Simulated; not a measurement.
# SnF2: the cost of one run

Method: DFT PBE, scalar-relativistic, plane waves, PAW.

**1. Starting point**

It takes space group P4_12_12 (No. 92, tetragonal). The conventional cell has a = 5.041 Å, b = 5.041 Å, c = 8.435 Å, α = 90.00°, β = 90.00°, γ = 90.00°. Sn (site symmetry 2) is surrounded by 4 F at 2.10 to 2.32 Å. Around F (site symmetry 1) lie 2 Sn at 2.10 to 2.32 Å.

As a file:

```cif
data_structure
_symmetry_space_group_name_H-M 'P4_12_12'
_symmetry_Int_Tables_number 92
_cell_length_a 5.0408
_cell_length_b 5.0408
_cell_length_c 8.4347
_cell_angle_alpha 90.000
_cell_angle_beta 90.000
_cell_angle_gamma 90.000
_cell_volume 214.32
loop_
_atom_site_label
_atom_site_type_symbol
_atom_site_symmetry_multiplicity
_atom_site_Wyckoff_symbol
_atom_site_fract_x
_atom_site_fract_y
_atom_site_fract_z
_atom_site_occupancy
Sn1 Sn 4 a 0.01085 0.01085 0.50000 1
F1 F 8 b 0.73343 0.86397 0.33681 1
```

This is candidate A: structure listed in a database for this formula (P4_12_12, No. 92).

(A quick probe on a coarse mesh, which set the mesh and smearing, is not shown.)

**3. Relaxing cell and atoms (candidate A)**

The input, input.yaml:

```yaml
crystal:
  lattice:
    - [5.04075254, 0.0, 0.0]
    - [0.0, 5.04075254, 0.0]
    - [0.0, 0.0, 8.43473297]
  atoms:
    - { symbol: Sn, position: [0.0108498, 0.0108498, 0.5] }
    - { symbol: Sn, position: [0.4891502, 0.5108498, 0.75] }
    - { symbol: Sn, position: [0.5108498, 0.4891502, 0.25] }
    - { symbol: Sn, position: [0.9891502, 0.9891502, 0.0] }
    - { symbol: F, position: [0.7334293, 0.86396667, 0.33681323] }
    - { symbol: F, position: [0.2665707, 0.13603333, 0.83681323] }
    - { symbol: F, position: [0.86396667, 0.7334293, 0.66318677] }
    - { symbol: F, position: [0.36396667, 0.7665707, 0.08681323] }
    - { symbol: F, position: [0.13603333, 0.2665707, 0.16318677] }
    - { symbol: F, position: [0.2334293, 0.63603333, 0.41318677] }
    - { symbol: F, position: [0.7665707, 0.36396667, 0.91318677] }
    - { symbol: F, position: [0.63603333, 0.2334293, 0.58681323] }
basis:
  ecutwfc: 420
kpoints:
  mp_grid: { grid: [6, 6, 4] }
hamiltonian:
  xc: pbe
scf:
  occupations: { method: gaussian, width: 0.02 }
output:
  forces: true
  stress: true
  eigenvalues: true
  write_density: true
  write_potential: true
  elf: true
  volumetric_format: npy
relax:
  adjacent_minimum: "off"
  f_tol: 0.01
  max_steps: 80
  cell: { stress_tol: 0.05 }
```

Command:

```sh
$ dft run input.yaml --threads 1 --pin off --max-ram 2560MiB --backend cpu --events-out ev --progress --plain --runs-dir out
```

What time and memory should one allow on 1 thread of AMD EPYC 7R43 (Zen 3), shared host?

About 17 min, with a peak of 0.68 GiB.
